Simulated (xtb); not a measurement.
# C6H8Si (SiPhH3) at GFN0-xTB

What is the electronic atomisation energy of C6H8Si (SiPhH3) at GFN0-xTB? 

The calculation is run with xtb 6.7.1.

7 further runs of the same task are left out: 7 set aside as unsound or not needed.

### Step 1. The molecule

C6H8Si: 15 atoms, total charge 0, spin state singlet. SMILES: `[H][Si]([H])([H])c1ccccc1`. Geometry: relaxed at GFN2-xTB.

Bond lengths: Si1–C2 1.887 Å, C2–C3 1.392 Å, C3–C4 1.383 Å, C4–C5 1.385 Å, C5–C6 1.385 Å, C2–C7 1.392 Å, C6–C7 1.383 Å, C3–H8 1.081 Å, C4–H9 1.081 Å, C5–H10 1.081 Å, C6–H11 1.081 Å, C7–H12 1.082 Å, Si1–H13 1.465 Å, Si1–H14 1.464 Å, Si1–H15 1.467 Å. Some angles: Si1–C2–C3 121.1°, Si1–C2–C7 121.0°, C3–C2–C7 117.8°, C2–C3–C4 121.3°, C3–C4–C5 120.0°, C4–C5–C6 119.6°, C5–C6–C7 120.0°, C2–C7–C6 121.3°, C2–Si1–H13 109.1°, C2–Si1–H14 109.1°.

### Step 2. Energy and gradient at GFN0-xTB

xtb.inp reads:

```
$chrg 0
$spin 0
$end
```

in.coord reads:

```
$coord angs
     0.0280600     0.0455100    -2.4840300  Si
     0.0127500     0.0231700    -0.5975600  C
    -1.0126700     0.6309200     0.1213100  C
    -1.0369800     0.5987500     1.5037100  C
    -0.0284900    -0.0471900     2.1990300  C
     1.0005300    -0.6584800     1.5024900  C
     1.0167600    -0.6213100     0.1200900  C
    -1.8028700     1.1403300    -0.4130400  H
    -1.8426600     1.0791000     2.0408200  H
    -0.0436400    -0.0738800     3.2791100  H
     1.7903500    -1.1645600     2.0395600  H
     1.8253500    -1.1009600    -0.4145400  H
     1.4156600     0.0634900    -2.9527100  H
    -0.6768700     1.2400400    -2.9537600  H
    -0.6453000    -1.1549600    -2.9904900  H
$end
```

The run is started by

```sh
$ xtb in.coord --gfn 0 --input xtb.inp --grad | tee in.out
```

Output:

```text
* xtb version 6.7.1
[...]
          :  # basis functions                  50          :
[...]
          :  # electrons                        36          :
[...]
 Zeroth order Hamiltonian       ...        0 min,  0.001 sec ( 10.119%)
[...]
         ::                     SUMMARY                     ::
         :::::::::::::::::::::::::::::::::::::::::::::::::::::
         :: total energy             -18.915008651350 Eh    ::
         :: gradient norm              0.015388078971 Eh/a0 ::
         :: HOMO-LUMO gap              3.919034808459 eV    ::
         ::.................................................::
         :: H0 energy                -19.205872117485 Eh    ::
         :: repulsion energy           0.342294315447 Eh    ::
         :: electrostat energy        -0.046004011024 Eh    ::
         :: -> Gsolv                   0.000000000000 Eh    ::
         ::    -> Gsasa                0.000000000000 Eh    ::
         ::    -> Gshift               0.000000000000 Eh    ::
         :: dispersion energy         -0.005426838288 Eh    ::
         :: short-range corr.          0.000000000000 Eh    ::
         :: add. restraining           0.000000000000 Eh    ::
         :: total charge              -0.000000000000 e     ::
         :::::::::::::::::::::::::::::::::::::::::::::::::::::
[...]
        18        2.0000           -0.4289630             -11.6727 (HOMO)
        19                         -0.2849412              -7.7536 (LUMO)
[...]
     #   Z          covCN         q      C6AA      α(0)
     1  14 Si       3.660     0.489   137.946    21.728
     2   6 C        2.863    -0.196    34.967     9.662
     3   6 C        2.938    -0.056    30.966     9.098
     4   6 C        2.917    -0.093    31.956     9.241
     5   6 C        2.921    -0.085    31.743     9.210
     6   6 C        2.917    -0.093    31.959     9.241
     7   6 C        2.939    -0.056    30.961     9.097
     8   1 H        0.925     0.072     2.064     2.247
     9   1 H        0.926     0.084     1.941     2.179
    10   1 H        0.926     0.084     1.940     2.178
    11   1 H        0.926     0.084     1.941     2.179
    12   1 H        0.925     0.072     2.068     2.249
    13   1 H        0.918    -0.103     5.659     3.721
    14   1 H        0.918    -0.103     5.669     3.724
[...]
     #   Z sym  total        # sym  WBO       # sym  WBO       # sym  WBO
 ---------------------------------------------------------------------------
     1  14 Si   3.747 --     2 C    0.923    15 H    0.892    13 H    0.892
                            14 H    0.892
     2   6 C    3.888 --     3 C    1.403     7 C    1.402     1 Si   0.923
                             5 C    0.108
     3   6 C    3.987 --     4 C    1.443     2 C    1.403     8 H    0.964
                             6 C    0.110
     4   6 C    3.988 --     3 C    1.443     5 C    1.436     9 H    0.972
                             7 C    0.110
     5   6 C    3.987 --     4 C    1.436     6 C    1.436    10 H    0.973
                             2 C    0.108
     6   6 C    3.988 --     7 C    1.444     5 C    1.436    11 H    0.972
                             3 C    0.110
     7   6 C    3.987 --     6 C    1.444     2 C    1.402    12 H    0.964
[...]
          | TOTAL ENERGY              -18.915008651350 Eh   |
          | GRADIENT NORM               0.015388078971 Eh/α |
          | HOMO-LUMO GAP               3.919034808459 eV   |
           -------------------------------------------------
[...]
```

Standard error:

```text
normal termination of xtb
```

It took 0.084 s on 1 thread of Intel Xeon Platinum 8375C at 2.90GHz (Ice Lake), shared host.

### Step 3. The C atom: the energy at GFN0-xTB

mol.coord reads:

```
$coord
      0.000000000000      0.000000000000      0.000000000000  c
$end
```

Run the same way, it converges to -1.87986 Eh (log not shown).

### Step 4. The H atom: a single-point energy at GFN0-xTB

mol.coord reads:

```
$coord
      0.000000000000      0.000000000000      0.000000000000  h
$end
```

Run the same way, it converges to -0.43814 Eh (log not shown).

### Step 5. The Si atom: the energy at GFN0-xTB

.CHRG reads:

```
0
```

.UHF reads:

```
2
```

coord reads:

```
$coord
      0.000000000000      0.000000000000      0.000000000000  si
$end
```

Run the same way, it converges to -1.64860 Eh (log not shown).

### Step 6. Summary of results

Level: GFN0-xTB.

| quantity | value |
| --- | --- |
| molecule: total energy | -18.91501 Eh |
| molecule: dipole moment | 1.12 D |
| molecule: HOMO energy | -11.67 eV |
| molecule: LUMO energy | -7.75 eV |
| molecule: HOMO–LUMO gap | 3.92 eV |
| molecule: dispersion energy | -14.25 kJ/mol |
| molecule: largest force on an atom | 0.578 eV/Å |
| molecule: mean polarisability (D4 model) | 99.4 bohr³ |
| C atom: total energy | -1.87986 Eh |
| C atom: dipole moment | 0.00 D |
| C atom: HOMO energy (partly filled) | -9.80 eV |
| C atom: LUMO energy | -9.80 eV |
| C atom: mean polarisability (D4 model) | 12.3 bohr³ |
| H atom: total energy | -0.43814 Eh |
| H atom: dipole moment | 0.00 D |
| H atom: HOMO energy (partly filled) | -11.92 eV |
| H atom: mean polarisability (D4 model) | 5.0 bohr³ |
| Si atom: total energy | -1.64860 Eh |
| Si atom: dipole moment | 0.00 D |
| Si atom: HOMO energy (partly filled) | -8.28 eV |
| Si atom: LUMO energy | -8.28 eV |
| Si atom: mean polarisability (D4 model) | 38.9 bohr³ |
| electronic atomisation energy | 67.542 eV |

**Reading.** The method runs without spin polarisation, so open shells lack the exchange term that lowers high spin: such energies come out too high. The largest force (molecule) is 0.58 eV/Å: the shape isn't a stationary point for this species at this level. Taking the molecule apart into free atoms costs 67.54 eV (6517 kJ/mol), before zero-point energy and without spin-orbit coupling. Tight-binding and semi-empirical models aren't fitted to free atoms, so this value can be far from the true one.
